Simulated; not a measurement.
# Sn2GeTe3: a trial structure relaxed, part 2 of 2

Aim: relax a trial structure of Sn2GeTe3 and see where it ends.

DFT PBE, scalar-relativistic, plane waves, PAW. The steps go on from the part before.

### 4 Final relaxation

The end of the coarse run is made exact in the group found at a tolerance of 0.06 Å and reduced to its primitive cell.

Contents of input.yaml:

```yaml
crystal:
  lattice:
    - [-2.2269524338, 2.2269524338, 9.4312296563]
    - [2.2269524338, -2.2269524338, 9.4312296563]
    - [2.2269524338, 2.2269524338, -9.4312296563]
  atoms:
    - { symbol: Sn, position: [0.6661360624, 0.6661360624, 0.0] }
    - { symbol: Sn, position: [0.3338639376, 0.3338639376, 0.0] }
    - { symbol: Ge, position: [0.0, 0.0, 0.0] }
    - { symbol: Te, position: [0.8398781304, 0.8398781304, 0.0] }
    - { symbol: Te, position: [0.5, 0.5, 0.0] }
    - { symbol: Te, position: [0.1601218696, 0.1601218696, 0.0] }
basis:
  ecutwfc: 420
kpoints:
  mp_grid: { grid: [12, 12, 12] }
hamiltonian:
  xc: pbe
scf:
  occupations: { method: gaussian, width: 0.01 }
output:
  forces: true
  stress: true
  eigenvalues: true
relax:
  adjacent_minimum: "off"
  f_tol: 0.01
  max_steps: 80
  cell: { stress_tol: 0.05 }
```

The run is started by

```bash
$ dft run input.yaml --threads 1 --pin off --max-ram 2560MiB --backend cpu --events-out ev --progress --plain --runs-dir out
```

Standard output:

```text
Warning: RAYON_NUM_THREADS=1 ignored (pool sized by the plan → 1); use --threads N
basis.fft_grid_basis auto: the FFT boxes are laid along the combinations [[1, 0, 1], [0, 1, 1], [0, 0, 1]] of the cell's own vectors, 4.454, 4.454 and 9.943 Å long. The dense box has 30×30×72 points. Along the cell's own vectors, as sized, it would have 72×72×72, 5.76 times as many. Of the 16 symmetry operations that the crystal satisfies within crystal.symmetry.tolerance (time reversal apart; of a slab, those that keep its plane) the dense box along the cell's own vectors carries 16, and the one as laid loses 12 of those. basis.fft_grid_basis: typed keeps the cell's own vectors: state it where this run's energies or levels are differenced outside the engine with another run's, or held beside a run that keeps those vectors.
Engine: dft, x86_64-unknown-linux-gnu
Pseudopotentials: kind: paw
Pseudopotential: Sn, paw, valence charge 14, recommended cutoff 420 eV (normal), Sn.paw
Pseudopotential: Ge, paw, valence charge 14, recommended cutoff 420 eV (normal), Ge.paw
Pseudopotential: Te, paw, valence charge 16, recommended cutoff 420 eV (normal), Te.paw
Functional definition: PBE
  parameter kappa = 0.804
  parameter beta = 0.06672455060314922
  exchange = pbe_x(kappa = kappa, mu = beta*pi^2/3)
  correlation = pbe_c(beta = beta)
Crystal: 6 atoms, lattice volume = 187.090 Å³
Basis set: ecut = 420 eV, 3679 PW (Γ), FFT grids on a1+a3, a2+a3, a3, exchange–correlation on 60×60×144 points (8 copies of the dense FFT grid, shifted against one another)
Bands: 54, of which v1, the nominal top of the filled ones, is band 45 counted from 1 (44 counted from 0)
Symmetry: 16 space group operations
Space group: I4/mmm (ITA 139), of the structure as read, at distance tolerance 5.7e-5 Å
k-points: 163 of 1728
Non-local potential: Sn, projectors of the file, l = 0: 2, l = 1: 2, l = 2: 2, l = 3: 2
Non-local potential: Ge, projectors of the file, l = 0: 2, l = 1: 2, l = 2: 3, l = 3: 1
Non-local potential: Te, projectors of the file, l = 0: 2, l = 1: 2, l = 2: 2, l = 3: 2
PAW form: soft (Blöchl's): semilocal exchange-correlation on the pseudo side does not see the compensation charge
PAW one-centre angular grid: Sn, 590 points (default); XC on 64 Gauss nodes
PAW one-centre angular grid: Ge, 590 points (default); XC on 64 Gauss nodes
PAW one-centre angular grid: Te, 590 points (default); XC on 64 Gauss nodes
Initial density: superposition of atomic densities (neutral atoms: chi_scale 0, normalization atom), corrected by the library's trained network
Initial wavefunctions: pseudopotential atomic-orbital guess
Functional: x = pbe(κ = 0.804, μ = 0.2195149727645171), c = pbe(β = 0.06672455060314922)
SCF iter   1: F=—  HF=-37284.467977 eV  |F-HF|=—  |Δ(HF+E_count)|=         —  Δρ=9.14e-4  dr2=3.51e-3  ethr=1.77e-3  ⟨swp⟩=7.2  Hψ=35237  notcnv=0
preconditioner: auto → Resta (q_TF=auto, 2.415 Å⁻¹)  ε∞=4.5  [insulator: Δε(μ)=0.204 eV  Ē_g=7.893 eV  σ=0.010 eV  W_gap=1.00  n_scr=50 (ndim 8)  ℏωp=14.9 eV  f_vac=0.011  D(μ)=0.00/eV (n_scr^D=0)  ε∞_Penn≈4.5]
SCF iter   2: F=—  HF=-37284.464432 eV  |F-HF|=—  |Δ(HF+E_count)|=   3.54e-3  Δρ=5.64e-4  dr2=7.13e-4  ethr=3.90e-6  ⟨swp⟩=2.9  Hψ=19257  notcnv=0  defer=441
SCF iter   3: F=—  HF=-37284.464473 eV  |F-HF|=—  |Δ(HF+E_count)|=   4.07e-5  Δρ=1.99e-4  dr2=1.05e-4  ethr=7.92e-7  ⟨swp⟩=2.0  Hψ=13392  notcnv=0  defer=441
SCF iter   4: F=—  HF=-37284.464502 eV  |F-HF|=—  |Δ(HF+E_count)|=   2.96e-5  Δρ=7.23e-5  dr2=9.27e-6  ethr=1.17e-7  ⟨swp⟩=2.0  Hψ=10649  notcnv=0  defer=441
SCF iter   5: F=—  HF=-37284.464492 eV  |F-HF|=—  |Δ(HF+E_count)|=   1.03e-5  Δρ=1.30e-5  dr2=3.37e-7  ethr=1.03e-8  ⟨swp⟩=2.0  Hψ=15696  notcnv=0  defer=441
SCF iter   6: F=-37284.464492 eV  HF=-37284.464492 eV  |F-HF|=2.23e-8  |Δ(HF+E_count)|=   1.87e-7  Δρ=4.99e-6  dr2=8.93e-8  ethr=1.11e-10  ⟨swp⟩=10.3  Hψ=40862  notcnv=0
SCF 1 converged in 6 iterations: F = -37284.464492 eV  dr2 = 8.93e-8
relax step   1: F+E_penalty+E_count = -37284.46449235 eV  Δ(F+E_penalty+E_count) = +0.000e0 eV  max|allowed force component| = 1.402e-2 eV/Å  Δτ_max = 0.0000 Å  P = -0.126 GPa  Ω = 187.090 Å³  (6 SCF iters, dr2 threshold 1.00e-7 eV, accepted)
Crystal: 6 atoms, lattice volume = 186.343 Å³
Initial density: handed on by an earlier stage of this run
Initial wavefunctions: those handed on with the density
iter 1 solved again at ethr=1.47e-7 eV; its pass at ethr=3.10e-3 eV (dr2=1.32e-4 eV) is discarded
SCF iter   1: F=—  HF=-37284.464871 eV  |F-HF|=—  |Δ(HF+E_count)|=         —  Δρ=1.32e-4  dr2=7.88e-5  ethr=1.47e-7  ⟨swp⟩=3.2  Hψ=41752  notcnv=0
preconditioner: auto → Resta (q_TF=auto, 2.417 Å⁻¹)  ε∞=4.5  [insulator: Δε(μ)=0.189 eV  Ē_g=7.908 eV  σ=0.010 eV  W_gap=1.00  n_scr=50 (ndim 8)  ℏωp=14.9 eV  f_vac=0.011  D(μ)=0.00/eV (n_scr^D=0)  ε∞_Penn≈4.5]
SCF iter   2: F=—  HF=-37284.464844 eV  |F-HF|=—  |Δ(HF+E_count)|=   2.66e-5  Δρ=6.58e-5  dr2=1.56e-5  ethr=8.75e-8  ⟨swp⟩=1.9  Hψ=9844  notcnv=0
SCF iter   3: F=—  HF=-37284.464841 eV  |F-HF|=—  |Δ(HF+E_count)|=   2.80e-6  Δρ=2.24e-5  dr2=1.50e-6  ethr=1.73e-8  ⟨swp⟩=2.0  Hψ=10603  notcnv=0
SCF iter   4: F=—  HF=-37284.464842 eV  |F-HF|=—  |Δ(HF+E_count)|=   2.90e-7  Δρ=8.77e-6  dr2=1.90e-7  ethr=1.67e-9  ⟨swp⟩=2.0  Hψ=13684  notcnv=0
SCF iter   5: F=-37284.464842 eV  HF=-37284.464842 eV  |F-HF|=4.50e-9  |Δ(HF+E_count)|=   1.72e-8  Δρ=2.82e-6  dr2=2.37e-8  ethr=6.29e-11  ⟨swp⟩=6.0  Hψ=33669  notcnv=0
SCF 2 converged in 5 iterations: F = -37284.464842 eV  dr2 = 2.37e-8
relax step   2: F+E_penalty+E_count = -37284.46484167 eV  Δ(F+E_penalty+E_count) = -3.493e-4 eV  max|allowed force component| = 2.640e-3 eV/Å  Δτ_max = 0.0042 Å  P = +0.051 GPa  Ω = 186.343 Å³  energy of the carried Pulay correction = +1.229e-4 eV  (5 SCF iters, dr2 threshold 5.66e-8 eV, accepted)
Crystal: 6 atoms, lattice volume = 186.556 Å³
iter 1 solved again at ethr=1.09e-8 eV; its pass at ethr=3.10e-3 eV (dr2=9.77e-6 eV) is discarded
SCF iter   1: F=—  HF=-37284.464857 eV  |F-HF|=—  |Δ(HF+E_count)|=         —  Δρ=3.50e-5  dr2=5.74e-6  ethr=1.09e-8  ⟨swp⟩=3.0  Hψ=40164  notcnv=0
preconditioner: auto → Resta (q_TF=auto, 2.416 Å⁻¹)  ε∞=4.5  [insulator: Δε(μ)=0.192 eV  Ē_g=7.904 eV  σ=0.010 eV  W_gap=1.00  n_scr=50 (ndim 8)  ℏωp=14.9 eV  f_vac=0.012  D(μ)=0.00/eV (n_scr^D=0)  ε∞_Penn≈4.5]
SCF iter   2: F=—  HF=-37284.464844 eV  |F-HF|=—  |Δ(HF+E_count)|=   1.28e-5  Δρ=1.67e-5  dr2=1.06e-6  ethr=6.38e-9  ⟨swp⟩=2.0  Hψ=9963  notcnv=0
SCF iter   3: F=—  HF=-37284.464844 eV  |F-HF|=—  |Δ(HF+E_count)|=   1.97e-7  Δρ=5.27e-6  dr2=8.71e-8  ethr=1.17e-9  ⟨swp⟩=2.0  Hψ=10607  notcnv=0
SCF iter   4: F=-37284.464844 eV  HF=-37284.464844 eV  |F-HF|=1.62e-9  |Δ(HF+E_count)|=   6.47e-9  Δρ=1.79e-6  dr2=1.01e-8  ethr=1.20e-11  ⟨swp⟩=6.4  Hψ=34855  notcnv=0
SCF 3 converged in 4 iterations: F = -37284.464844 eV  dr2 = 1.01e-8
relax step   3: F+E_penalty+E_count = -37284.46484402 eV  Δ(F+E_penalty+E_count) = -2.348e-6 eV  max|allowed force component| = 8.442e-4 eV/Å  Δτ_max = 0.0007 Å  P = +0.001 GPa  Ω = 186.556 Å³  energy of the carried Pulay correction = +8.780e-5 eV  (4 SCF iters, dr2 threshold 1.08e-8 eV, accepted)
Initial wavefunctions: pseudopotential atomic-orbital guess (no wavefunctions were taken with the density)
iter 1 solved again at ethr=1.55e-7 eV; its pass at ethr=3.10e-3 eV (dr2=1.40e-4 eV) is discarded
SCF iter   1: F=—  HF=-37284.464770 eV  |F-HF|=—  |Δ(HF+E_count)|=         —  Δρ=2.84e-6  dr2=1.10e-8  ethr=1.55e-7  ⟨swp⟩=3.9  Hψ=59541  notcnv=0
eigensolver tolerance schedule: the retry pair's looser diagonalisation over-reported the residual by 12667.51 of it (diagonalisation noise at 1.73 of the residual, at the tolerance the schedule requests for it); recorded, not acted on — ethr = c·dr2/N_el stays at c = 1.0e-1
preconditioner: auto → Resta (q_TF=auto, 2.416 Å⁻¹)  ε∞=4.5  [insulator: Δε(μ)=0.192 eV  Ē_g=7.903 eV  σ=0.010 eV  W_gap=1.00  n_scr=50 (ndim 8)  ℏωp=14.9 eV  f_vac=0.011  D(μ)=0.00/eV (n_scr^D=0)  ε∞_Penn≈4.5]
SCF iter   2: F=—  HF=-37284.464759 eV  |F-HF|=—  |Δ(HF+E_count)|=   1.13e-5  Δρ=1.71e-6  dr2=5.70e-9  ethr=1.23e-11  ⟨swp⟩=3.9  Hψ=23730  notcnv=0
SCF iter   3: F=—  HF=-37284.464759 eV  |F-HF|=—  |Δ(HF+E_count)|=   1.51e-9  Δρ=9.21e-7  dr2=2.32e-9  ethr=6.34e-12  ⟨swp⟩=2.1  Hψ=16149  notcnv=0
SCF iter   4: F=—  HF=-37284.464759 eV  |F-HF|=—  |Δ(HF+E_count)|=   1.13e-9  Δρ=2.32e-7  dr2=2.22e-10  ethr=2.57e-12  ⟨swp⟩=2.0  Hψ=11247  notcnv=0
SCF iter   5: F=-37284.464759 eV  HF=-37284.464759 eV  |F-HF|=7.28e-12  |Δ(HF+E_count)|=  1.46e-10  Δρ=9.34e-8  dr2=2.65e-11  ethr=1.00e-12  ⟨swp⟩=4.0  Hψ=32713  notcnv=0
SCF 4 converged in 5 iterations: F = -37284.464759 eV  dr2 = 2.65e-11
relax step   4: F+E_penalty+E_count = -37284.46475901 eV  Δ(F+E_penalty+E_count) = +8.501e-5 eV  max|allowed force component| = 8.350e-4 eV/Å  Δτ_max = 0.0000 Å  P = +0.001 GPa  Ω = 186.556 Å³  stress off target by 1.75e-3 GPa  SCF on the basis re-selected at this cell (its energy is not comparable with the rows above)  (5 SCF iters)
basis re-selected at this cell: Δ(F+E_penalty+E_count) = +8.501e-5 eV, ΔP = +0.000 GPa vs the last step (what re-selecting the basis moved, of the pressure what is left beyond the Pulay correction that the steps carried, after the strain that the cell walked since its last selection, with what the two solves' SCF thresholds leave and, on support functions, any second-order correction that the steps lacked; it is no measure of the basis error at this ecutwfc). This SCF's stress stands 1.75e-3 GPa from its target on what of the cell is left free (relax.cell.stress_tol is 5.00e-2 GPa) and its largest allowed force component is 8.35e-4 eV/Å (relax.f_tol is 1.00e-2 eV/Å): within both
SCF converged after 5 iterations
Free energy (F): -37284.464759 eV
Harris-Foulkes:  -37284.464759 eV  (|F-HF|=7.28e-12)
Internal energy: -37284.464759 eV  (E = F + TS)
E sigma→0 (E₀):  -37284.464759 eV
Fermi energy:    9.082696 eV
--- Per-component energies (eV) ---
  E_band       = -1146.861358
  E_kinetic    = 1018.809615
  E_local      = -8046.804527  (includes V_loc(G=0)·N_el)
  E_nonlocal   = -583.299626
  E_hartree    = 4587.699903
  E_xc         = -1213.480291
  E_vxc        = -567.936921  (∫ρ·V_xc dr)
  E_paw        = -24267.737203  (= ΣΔE_a)
  E_vpaw       = -2143.029489  (= ΣTr[D̂ρ^β])
  E_aug_tail   = -0.000160  (compensation charges beyond the density's cutoff)
  E_ewald      = -8779.652469
  E_smearing   = -0.000000  (= −TS)
  E_closure    = 0.000000  (closes the sum)
  Σ components = -37284.464759   (vs F -37284.464759, Δ=0.00e0)
--- Forces (eV/Å), atoms counted from 1 ---
  atom   1  Sn     0.00000000     0.00000000    -0.00083503
  atom   2  Sn     0.00000000     0.00000000     0.00083503
  atom   3  Ge    -0.00000000     0.00000000     0.00000000
  atom   4  Te    -0.00000000     0.00000000     0.00075126
  atom   5  Te    -0.00000000    -0.00000000     0.00000000
  atom   6  Te     0.00000000     0.00000000    -0.00075126
  max |Σ_I F_I| component: 1.25e-18 eV/Å
--- Stress (GPa, compression-positive) ---
        0.000555       0.000000       0.000000
        0.000000       0.000555      -0.000000
        0.000000       0.000000       0.001750
  P = ⅓ Tr σ = 0.0010 GPa (0.010 kbar)
--- Band table (eV; the first three rows and the last of 163) ---
  k-point 0: bands = ["-27.9473", "-27.9472", "-27.9437", "-27.9437", "-27.9433", "-27.9433", "-27.9406", "-27.9406", "-27.9402", "-27.9402", "-27.9196", "-27.9147", "-27.9147", "-27.9108", "-27.9105", "-16.2549", "-16.2548", "-16.2487", "-16.2466", "-16.2466", "-12.8274", "-12.8202", "-12.8148", "-12.8144", "-12.8126", "-12.8126", "-12.8092", "-12.8092", "-12.8043", "-12.8043", "-3.6370", "-2.6714", "-2.4026", "1.5845", "2.6556", "4.0524", "5.3655", "5.6149", "5.7534", "5.7534", "5.8005", "5.8005", "7.0862", "7.0956", "7.0956", "11.7863", "11.8279", "12.0656", "12.0656", "12.1794", "12.5789", "13.0691", "13.3038", "13.3038"]
  k-point 1: bands = ["-27.9473", "-27.9472", "-27.9436", "-27.9436", "-27.9433", "-27.9433", "-27.9406", "-27.9406", "-27.9402", "-27.9402", "-27.9196", "-27.9148", "-27.9148", "-27.9107", "-27.9105", "-16.2549", "-16.2548", "-16.2487", "-16.2466", "-16.2466", "-12.8266", "-12.8199", "-12.8157", "-12.8137", "-12.8135", "-12.8119", "-12.8093", "-12.8088", "-12.8048", "-12.8044", "-3.5586", "-2.6175", "-2.3526", "1.3878", "2.3645", "3.7108", "5.3825", "5.5742", "5.5814", "5.6224", "6.3089", "6.3920", "6.9531", "6.9568", "7.6297", "11.0554", "12.1009", "12.1103", "12.1761", "12.1999", "12.2015", "12.2413", "12.4655", "12.9974"]
  k-point 2: bands = ["-27.9473", "-27.9472", "-27.9434", "-27.9433", "-27.9432", "-27.9432", "-27.9406", "-27.9405", "-27.9403", "-27.9402", "-27.9195", "-27.9148", "-27.9148", "-27.9106", "-27.9105", "-16.2553", "-16.2544", "-16.2485", "-16.2467", "-16.2467", "-12.8246", "-12.8195", "-12.8178", "-12.8164", "-12.8113", "-12.8098", "-12.8097", "-12.8081", "-12.8061", "-12.8045", "-3.3309", "-2.4701", "-2.2224", "1.0085", "1.8563", "3.0900", "5.1750", "5.2019", "5.5827", "5.7856", "6.5771", "6.6028", "7.4030", "7.6524", "8.3147", "9.8223", "10.4953", "10.5125", "12.0138", "12.2134", "12.3010", "12.6856", "12.7143", "13.0008"]
  k-point 162: bands = ["-27.9473", "-27.9472", "-27.9438", "-27.9437", "-27.9434", "-27.9433", "-27.9406", "-27.9406", "-27.9402", "-27.9402", "-27.9196", "-27.9147", "-27.9147", "-27.9108", "-27.9105", "-16.2549", "-16.2548", "-16.2487", "-16.2466", "-16.2466", "-12.8276", "-12.8200", "-12.8148", "-12.8144", "-12.8126", "-12.8126", "-12.8093", "-12.8093", "-12.8042", "-12.8042", "-3.3844", "-3.2667", "-2.0171", "1.7801", "3.2005", "3.2813", "3.6899", "5.4588", "5.4588", "6.4236", "6.4236", "6.7226", "6.7226", "8.0334", "8.5775", "9.6029", "10.2744", "11.4343", "12.0840", "12.0840", "12.7584", "12.8281", "12.8281", "13.0416"]
--- Relaxed structure (3 steps of the walk, 3 accepted, 1 SCFs on fresh bases) ---
  F+E_penalty+E_count = -37284.46475901 eV   max|allowed force component| = 8.350e-4 eV/Å   (the final SCF, on the basis selected at the relaxed cell)
  cell:  # Å, volume = 186.5563 Å³
    - [-2.224971933222598, 2.224971933222598, 9.421083248623876]
    - [2.224971933222598, -2.224971933222598, 9.421083248623876]
    - [2.224971933222598, 2.224971933222598, -9.421083248623876]
  atoms:
    - { symbol: Sn, position: [0.6659515223056037, 0.6659515223056037, -1.6802535502945507e-35] }
    - { symbol: Sn, position: [0.33404847769439616, 0.33404847769439616, -1.419372253476076e-35] }
    - { symbol: Ge, position: [9.177532549010132e-36, 2.612851962285285e-37, 9.43881774523866e-36] }
    - { symbol: Te, position: [0.8398808931453431, 0.8398808931453431, 2.9206002845334127e-36] }
    - { symbol: Te, position: [0.49999999999999994, 0.49999999999999994, 7.816956066831929e-36] }
    - { symbol: Te, position: [0.16011910685465688, 0.16011910685465688, 5.244250179163418e-36] }
```

It took 5 min on 1 thread of AMD EPYC 7R43 (Zen 3), shared host; peak memory 1.3 GiB.

Step by step:

```csv
step,E - E(step 1) (eV/cell),largest force component (eV/Å),pressure (GPa),volume (Å³)
1,0.0000,0.0140,-0.13,187.09
2,-0.0004,0.0026,0.05,186.34
3,-0.0004,0.0008,0.00,186.56
4,-0.0003,0.0008,0.00,186.56
```

Step 1 is the start. Step 4 repeats the geometry before it on a plane-wave basis chosen anew for that cell, so its energy need not be comparable with the rows above.

Lengths and angles in the start's conventional setting:

|  | before | after | change |
| --- | --- | --- | --- |
| a (Å) | 4.454 | 4.450 | -0.1 % |
| b (Å) | 4.454 | 4.450 | -0.1 % |
| c (Å) | 18.862 | 18.842 | -0.1 % |
| volume (Å³/atom) | 31.18 | 31.09 | -0.3 % |
| shortest distance (Å) | 3.020 | 3.017 | -0.1 % |
| space group (0.01 Å) | I4/mmm | I4/mmm | same |

Forces and stress were held to the start's 16 operations: a distortion of lower symmetry was not tested.

### 5 Summary of results

This closing draws on all 2 parts. Changes of volume or cell count from the first structure of part 1.

```
                              quantity                                                                       value
symmetry at the end (tolerance 0.02 Å)                                                space group I4/mmm (No. 139)
                     conventional cell  a = 4.450 Å, b = 4.450 Å, c = 18.842 Å, α = 90.00°, β = 90.00°, γ = 90.00°
                                volume                                                               31.09 Å³/atom
     energy over the elements, grey Sn                                                               -0.20 eV/atom
                       gap on the mesh                                                                     0.19 eV
```

**Reading.** The space group I4/mmm (No. 139) is kept, and the volume per atom grows by 4.1 % from the first guess. A negative formation energy is needed for stability but isn't enough; other structures and compounds were not set against it here. No finished test with a distortion of lower symmetry is shown, so the end may be a saddle point. These runs have no spin-orbit coupling; with Te it would split and shift bands.

Counted by bands, a gap of 0.02 eV stays open on the mesh in one run that reads as metallic: the smearing reaches across it.
